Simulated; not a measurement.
This script makes vertical spin-state energies of C3H5BrO, SMILES CC(O)=CBr with the program's Python interface.

Contents of `c3h5bro.xyz`:
```text
10

C    -0.72040   -0.51000    1.04610
C     0.13170    0.18570    0.03670
O     0.80060    1.27490    0.51610
C     0.33710   -0.22520   -1.23040
Br    1.37030    0.52960   -2.51980
H    -1.51330    0.26740    1.39480
H    -0.16300   -0.82240    1.89490
H    -1.26500   -1.30230    0.59990
H     1.39110    1.63820   -0.15200
H    -0.28600   -1.08720   -1.58340
```

`spin_c3h5bro.py`
```python
import dft as az

molecule = az.Crystal.molecule_from_extxyz("c3h5bro.xyz")

base = molecule.calculation().basis(gaussian="cc-pVDZ").functional("PBE", dispersion="d4")
found = {}
for unpaired in [0, 2]:
    r = base.spin("collinear", total=unpaired).run().report
    s = unpaired / 2
    found[unpaired] = r["free_energy_ev"]
    print(f"2S+1 = {unpaired + 1}: E = {found[unpaired]:.5f} eV, <S^2> = {abs(r['mean_field']['state']['spin_squared']):.3f} (pure state {s * (s + 1):.2f})")
lowest = min(found, key=found.get)
for unpaired, e in found.items():
    print(f"multiplicity {unpaired + 1}: {23.060548 * (e - found[lowest]):.1f} kcal/mol above the lowest")
```

Which spin state is lowest at this geometry, and how far above lie the others?

In order: multiplicity 1 (+0.00 eV) and multiplicity 3 (+4.09 eV), all at the one geometry.

What the script printed:

`python spin_c3h5bro.py` gives:
```text
2S+1 = 1: E = -75268.00191 eV, <S^2> = 0.000 (pure state 0.00)
2S+1 = 3: E = -75263.91681 eV, <S^2> = 2.005 (pure state 2.00)
multiplicity 1: 0.0 kcal/mol above the lowest
multiplicity 3: 94.2 kcal/mol above the lowest
```

What to keep in mind:
- Total energies depend on the basis set; only differences at equal settings carry meaning.
- The geometry is a force-field or estimated start, not a minimum of this method, and the basis set is short of its limit. All parts are taken at fixed geometry, without zero-point energy.
- The whole script took 17 s on 1 thread of Arm Neoverse V1, with other jobs on the host, peak memory 0.25 GiB.
